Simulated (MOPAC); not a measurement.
# GeSiNH5ClF (SMILES F[SiH](Cl)[NH][GeH3]): PM3

Aim: the adiabatic ionisation energy of GeSiNH5ClF at PM3, from 2 runs. 

The results are computed with MOPAC 23.2.5.

14 further runs of the same task are left out: 1 that didn't finish, 13 set aside as unsound or not needed.

### Step 1. Starting point

The species is GeSiNH5ClF (10 atoms), meant as a singlet with charge 0. SMILES: `F[SiH](Cl)[NH][GeH3]`. All atoms were displaced at random from a relaxed shape. The run starts from this shape.

Bond lengths: F1–Si2 1.589 Å, Si2–Cl3 2.043 Å, Si2–N4 1.690 Å, N4–Ge5 1.856 Å, Si2–H6 1.469 Å, N4–H7 1.029 Å, Ge5–H8 1.523 Å, Ge5–H9 1.543 Å, Ge5–H10 1.515 Å. Some angles: F1–Si2–Cl3 106.5°, F1–Si2–N4 112.3°, Cl3–Si2–N4 109.9°, Si2–N4–Ge5 128.1°, F1–Si2–H6 105.9°, Cl3–Si2–H6 111.5°, N4–Si2–H6 110.6°, Si2–N4–H7 117.3°, Ge5–N4–H7 114.5°, N4–Ge5–H8 104.8°.

### Step 2. A geometry optimisation at PM3

Input file input.mop:

```
PM3 GNORM=0.05 BONDS CYCLES=300 MULLIK DISP AUX(PRECISION=6) T=10M THREADS=1
ClFGeH5NSi
F[SiH](Cl)[NH][GeH3]
F     -2.156714 1     0.773990 1     1.162705 1
Si    -0.660243 1     0.277172 1     1.361145 1
Cl    -0.653775 1    -0.892288 1     3.035803 1
N     -0.098386 1    -0.609815 1     0.037443 1
Ge     0.733117 1     0.024145 1    -1.495588 1
H      0.145056 1     1.491688 1     1.548319 1
H     -0.291771 1    -1.620063 1     0.030458 1
H      0.974941 1     1.503401 1    -1.224369 1
H     -0.205488 1    -0.160035 1    -2.706332 1
H      2.024197 1    -0.739965 1    -1.705521 1
```

On the command line:

```sh
$ mopac input.mop
```

input.out:

```text
MOPAC v23.2.5
PM3 CALCULATION RESULTS
[...]
 *  GNORM      - EXIT WHEN GRADIENT NORM DROPS BELOW 0.050
[...]
           Empirical Formula: H5 N F Si Cl Ge  =    10 atoms
      MOLECULAR POINT GROUP   :   C1
[...]
 CYCLE:     1 TIME:   0.000 TIME LEFT: 10.00M  GRAD.:    88.017 HEAT: -127.9669
[...]
 CYCLE:    94 TIME:   0.004 TIME LEFT: 10.00M  GRAD.:     0.042 HEAT: -133.9427
[...]
     SCF FIELD WAS ACHIEVED
[...]
                              SUM =       -133.94270 KCAL/MOL = FINAL HEAT OF FORMATION
          TOTAL ENERGY            =      -1160.15914 EV
          ELECTRONIC ENERGY       =      -3096.34483 EV
          CORE-CORE REPULSION     =       1936.18569 EV
          COSMO AREA              =        150.34 SQUARE ANGSTROMS
          COSMO VOLUME            =        148.66 CUBIC ANGSTROMS
          GRADIENT NORM           =          0.04248          =       0.01343 PER ATOM
          IONIZATION POTENTIAL    =          9.388101 EV
          HOMO LUMO ENERGIES (EV) =         -9.388 -0.494
          NO. OF FILLED LEVELS    =         16
          MOLECULAR WEIGHT        =        174.1731         POINT GROUP:  C1
[...]
                             CARTESIAN COORDINATES
   1    F       -2.445388091     0.483882937     1.534101854
   2   Si       -0.894850314     0.411883661     1.197121289
   3   Cl       -0.138358523    -0.779234244     2.775807486
   4    N       -0.660979494    -0.431736126    -0.316289697
   5   Ge        0.901636303    -0.077939953    -1.267016743
   6    H       -0.213704373     1.750408235     1.232048380
   7    H       -1.077682899    -1.321964592    -0.466278521
   8    H        1.465578881     1.254990835    -0.827864949
   9    H        0.601643793    -0.002381897    -2.747135637
  10    H        1.973105545    -1.125621634    -1.073940714
           Empirical Formula: H5 N F Si Cl Ge  =    10 atoms
[...]
              NET ATOMIC CHARGES AND DIPOLE CONTRIBUTIONS
  ATOM NO.   TYPE          CHARGE      No. of ELECS.   s-Pop       p-Pop
    1          F          -0.278562        7.2786     1.59992     5.67864
    2         Si           0.905799        3.0942     0.95541     2.13879
    3         Cl          -0.390312        7.3903     1.97338     5.41693
    4          N          -0.346236        5.3462     1.43669     3.90955
    5         Ge           0.368677        3.6313     0.70060     2.93072
    6          H          -0.111019        1.1110     1.11102
    7          H           0.087072        0.9129     0.91293
    8          H          -0.065632        1.0656     1.06563
    9          H          -0.079080        1.0791     1.07908
   10          H          -0.090708        1.0907     1.09071
 DIPOLE           X         Y         Z       TOTAL
 POINT-CHG.     0.447     1.795    -2.846     3.394
 HYBRID        -0.020    -0.570     0.006     0.571
 SUM            0.427     1.224    -2.839     3.122
[...]
 * JOB ENDED NORMALLY *
[...]
```

It took 0.2 s on 1 thread of Arm Neoverse V1, shared host.

The path in brief:

| step | energy from the first frame kept (eV) | largest force (eV/Å) |
| --- | --- | --- |
| 0 | 0.0000 | 2.9771 |
| 4 | -0.1811 | 0.3122 |
| 8 | -0.1925 | 0.1274 |
| 12 | -0.1998 | 0.1592 |
| 16 | -0.2075 | 0.1391 |
| 20 | -0.2122 | 0.0542 |
| 24 | -0.2134 | 0.0310 |
| 28 | -0.2157 | 0.1282 |
| 32 | -0.2222 | 0.0907 |
| 36 | -0.2301 | 0.0934 |
| 40 | -0.2424 | 0.1785 |
| 44 | -0.2491 | 0.1358 |
| 48 | -0.2547 | 0.1306 |
| 52 | -0.2572 | 0.0568 |
| 56 | -0.2578 | 0.0086 |
| 60 | -0.2578 | 0.0130 |
| 64 | -0.2580 | 0.0120 |
| 68 | -0.2581 | 0.0068 |
| 72 | -0.2582 | 0.0090 |
| 76 | -0.2584 | 0.0156 |
| 80 | -0.2590 | 0.0066 |
| 84 | -0.2591 | 0.0075 |
| 88 | -0.2591 | 0.0019 |
| 92 | -0.2591 | 0.0011 |
| 93 | -0.2591 | 0.0009 |

After the run. Bond lengths: F1–Si2 1.588 Å, Si2–Cl3 2.117 Å, Si2–N4 1.748 Å, N4–Ge5 1.863 Å, Si2–H6 1.502 Å, N4–H7 0.994 Å, Ge5–H8 1.512 Å, Ge5–H9 1.512 Å, Ge5–H10 1.511 Å. Some angles: F1–Si2–Cl3 102.5°, F1–Si2–N4 109.6°, Cl3–Si2–N4 109.0°, Si2–N4–Ge5 117.5°, F1–Si2–H6 113.4°, Cl3–Si2–H6 108.8°, N4–Si2–H6 112.9°, Si2–N4–H7 120.4°, Ge5–N4–H7 116.4°, N4–Ge5–H8 109.4°.

### Step 3. The doublet cation: a geometry optimisation at PM3

Input file mol.mop:

```
PM3 CYCLES=300 CHARGE=1 DISP DOUBLET GNORM=0.05 UHF THREADS=1 AUX(PRECISION=6)
ClFGeH5NSi, PM3

F     -2.445388 1     0.483883 1     1.534102 1
Si    -0.894850 1     0.411884 1     1.197121 1
Cl    -0.138359 1    -0.779234 1     2.775807 1
N     -0.660979 1    -0.431736 1    -0.316290 1
Ge     0.901636 1    -0.077940 1    -1.267017 1
H     -0.213704 1     1.750408 1     1.232048 1
H     -1.077683 1    -1.321965 1    -0.466279 1
H      1.465579 1     1.254991 1    -0.827865 1
H      0.601644 1    -0.002382 1    -2.747136 1
H      1.973106 1    -1.125622 1    -1.073941 1
```

On the command line:

```sh
$ mopac mol.mop
```

mol.out, shortened:

```text
MOPAC v23.2.5
PM3 CALCULATION RESULTS
[...]
 *  GNORM      - EXIT WHEN GRADIENT NORM DROPS BELOW 0.050
[...]
           Empirical Formula: H5 N F Si Cl Ge  =    10 atoms
      MOLECULAR POINT GROUP   :   C1
[...]
 CYCLE:     1 TIME:   0.004 TIME LEFT:  2.00D  GRAD.:    86.535 HEAT:  62.55598
[...]
 CYCLE:   102 TIME:   0.000 TIME LEFT:  2.00D  GRAD.:     0.045 HEAT:  54.55704
[...]
     SCF FIELD WAS ACHIEVED
[...]
                              SUM =         54.55704 KCAL/MOL = FINAL HEAT OF FORMATION
          TOTAL ENERGY            =      -1151.98502 EV
          ELECTRONIC ENERGY       =      -3102.15941 EV
          CORE-CORE REPULSION     =       1950.17439 EV
          COSMO AREA              =        150.55 SQUARE ANGSTROMS
          COSMO VOLUME            =        149.49 CUBIC ANGSTROMS
          GRADIENT NORM           =          0.04456          =       0.01409 PER ATOM
          IONIZATION POTENTIAL    =         14.770385 EV
          ALPHA SOMO LUMO (EV)    =        -14.817 -6.002
          BETA  SOMO LUMO (EV)    =        -14.770 -6.959
          NO. OF ALPHA ELECTRONS  =         16
          NO. OF BETA  ELECTRONS  =         15
          MOLECULAR WEIGHT        =        174.1731         POINT GROUP:  C1
[...]
                             CARTESIAN COORDINATES
[...]
              NET ATOMIC CHARGES AND DIPOLE CONTRIBUTIONS
  ATOM NO.   TYPE          CHARGE      No. of ELECS.   s-Pop       p-Pop
    1          F          -0.259615        7.2596     1.59235     5.66727
    2         Si           1.110170        2.8898     0.90260     1.98723
    3         Cl          -0.226626        7.2266     1.97033     5.25630
    4          N          -0.044157        5.0442     1.47710     3.56705
    5         Ge           0.514990        3.4850     0.70821     2.77681
    6          H          -0.118248        1.1182     1.11825
    7          H           0.114313        0.8857     0.88569
    8          H          -0.040078        1.0401     1.04008
    9          H          -0.033779        1.0338     1.03378
   10          H          -0.016970        1.0170     1.01697
 DIPOLE           X         Y         Z       TOTAL
 POINT-CHG.    -0.934     1.868    -2.911     3.582
 HYBRID        -1.046    -0.166    -0.636     1.235
 SUM           -1.979     1.702    -3.547     4.404
[...]
                    (S**2)  =    0.768538
[...]
 * JOB ENDED NORMALLY *
[...]
```

It took 0.28 s on 1 thread of Arm Neoverse V1, shared host.

Steps, from the record of the run:

| step | energy from the first frame kept (eV) | largest force (eV/Å) |
| --- | --- | --- |
| 0 | 0.0000 | 3.0492 |
| 5 | -0.2749 | 0.4033 |
| 10 | -0.2896 | 0.0716 |
| 15 | -0.2967 | 0.0598 |
| 20 | -0.3003 | 0.0650 |
| 25 | -0.3034 | 0.1456 |
| 30 | -0.3137 | 0.1723 |
| 35 | -0.3232 | 0.2011 |
| 40 | -0.3372 | 0.1154 |
| 45 | -0.3407 | 0.0279 |
| 50 | -0.3418 | 0.0200 |
| 55 | -0.3422 | 0.0234 |
| 60 | -0.3425 | 0.0103 |
| 65 | -0.3431 | 0.0293 |
| 70 | -0.3441 | 0.0261 |
| 75 | -0.3458 | 0.0373 |
| 80 | -0.3465 | 0.0125 |
| 85 | -0.3465 | 0.0622 |
| 90 | -0.3467 | 0.0158 |
| 95 | -0.3467 | 0.0272 |
| 100 | -0.3469 | 0.0030 |
| 101 | -0.3469 | 0.0009 |

After the run. Bond lengths: F1–Si2 1.569 Å, Si2–Cl3 2.027 Å, Si2–N4 1.823 Å, N4–Ge5 1.879 Å, Si2–H6 1.490 Å, N4–H7 0.995 Å, Ge5–H8 1.509 Å, Ge5–H9 1.511 Å, Ge5–H10 1.517 Å. Some angles: F1–Si2–Cl3 109.6°, F1–Si2–N4 105.8°, Cl3–Si2–N4 104.1°, Si2–N4–Ge5 124.8°, F1–Si2–H6 116.3°, Cl3–Si2–H6 115.1°, N4–Si2–H6 104.6°, Si2–N4–H7 119.1°, Ge5–N4–H7 116.1°, N4–Ge5–H8 110.4°.

### Step 4. Outcome

At PM3:

| quantity | value |
| --- | --- |
| run 1, PM3: total energy at the end | -42.63506 Eh |
| run 1, PM3: dipole moment | 3.12 D |
| run 1, PM3: HOMO energy | -9.39 eV |
| run 1, PM3: LUMO energy | -0.49 eV |
| run 1, PM3: HOMO–LUMO gap | 8.89 eV |
| run 1, PM3: heat of formation | -133.9 kcal/mol |
| doublet cation: total energy at the end | -42.33467 Eh |
| doublet cation: HOMO energy (over α and β) | -14.77 eV |
| doublet cation: LUMO energy (over α and β) | -6.96 eV |
| doublet cation: heat of formation | 54.6 kcal/mol |
| doublet cation: ⟨S²⟩ | 0.769 |
| adiabatic ionisation energy (to the doublet cation, no zero-point term) | 8.174 eV |

The adiabatic ionisation energy (to the doublet cation, no zero-point term) is 8.17 eV (188 kcal/mol). The optimisation (run 1, PM3) took 93 steps and changed the energy by -0.259 eV. Mulliken charges (run 1, PM3) run from -0.53 on N4 to +1.14 on Si2. The optimisation (doublet cation) took 101 steps and changed the energy by -0.347 eV.
